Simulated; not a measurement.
Working through vertical energies of changing the electron count of C3H3BrTe, SMILES BrC1C=C[Te]1

With the Python package of the program (0.2.0).

Notebook, run cell by cell (the value of a cell's last expression is shown):

In [1]:
```python
import dft as az
from ase import Atoms
```

In [2]:
```python
def energy(molecule, charge=0, unpaired=0):
    calc = molecule.calculation().basis(gaussian="def2-SVPD").functional("PBE")
    if charge:
        calc = calc.charge(charge)
    if unpaired:
        calc = calc.spin("collinear", total=unpaired)
    report = calc.run(threads=1).report
    if report["published_state_doubts"]:
        print("  doubts:", report["published_state_doubts"])
    return report["free_energy_ev"]
```

In [3]:
```python
atoms = Atoms(["Br", "C", "C", "C", "Te", "H", "H", "H"], positions=[
    (-1.8178, 1.1528, 1.1023),
    (-0.4167, -0.0483, 0.7927),
    (0.5378, 0.5232, -0.1929),
    (0.5413, -0.4838, -1.1133),
    (-1.0672, -1.6769, -0.1944),
    (0.0851, -0.2995, 1.7472),
    (1.2143, 1.4151, -0.1375),
    (1.0154, -0.6396, -2.0598),
])
system = az.Crystal.molecule_from_ase(atoms)
```

In [4]:
```python
parent = energy(system, 0, 0)
cation = energy(system, 1, 1)
print(f"E(N)   = {parent:.5f} eV")
print(f"E(N-1) = {cation:.5f} eV  (1 unpaired)")
print(f"vertical ionisation energy {cation - parent:.3f} eV")
anion = energy(system, -1, 1)
print(f"E(N+1) = {anion:.5f} eV  (1 unpaired)")
print(f"vertical electron affinity {parent - anion:.3f} eV" + ("" if anion < parent else " (unbound in this basis)"))
print(f"fundamental gap IP - EA = {cation + anion - 2 * parent:.3f} eV")
```
```text
E(N)   = -80471.69098 eV
E(N-1) = -80463.88458 eV  (1 unpaired)
vertical ionisation energy 7.806 eV
E(N+1) = -80472.03690 eV  (1 unpaired)
vertical electron affinity 0.346 eV
fundamental gap IP - EA = 7.460 eV
```

At this unrelaxed geometry removing an electron costs 7.81 eV and adding one releases 0.35 eV.

Total energies depend on the basis set; only differences at equal settings carry meaning. The geometry is a force-field or estimated start, not a minimum of this method, and the basis set is short of its limit. All parts are taken at fixed geometry, without zero-point energy. At an unrelaxed start these energies can be a whole eV from those at the minimum, and a small affinity can change sign. def2 sets replace the cores of elements past krypton by effective core potentials. It ran for 52 s on 1 thread of Arm Neoverse V1, on a shared host, peak memory 0.42 GiB.

(Lines on the test bed's own set-up are left out of the output.)
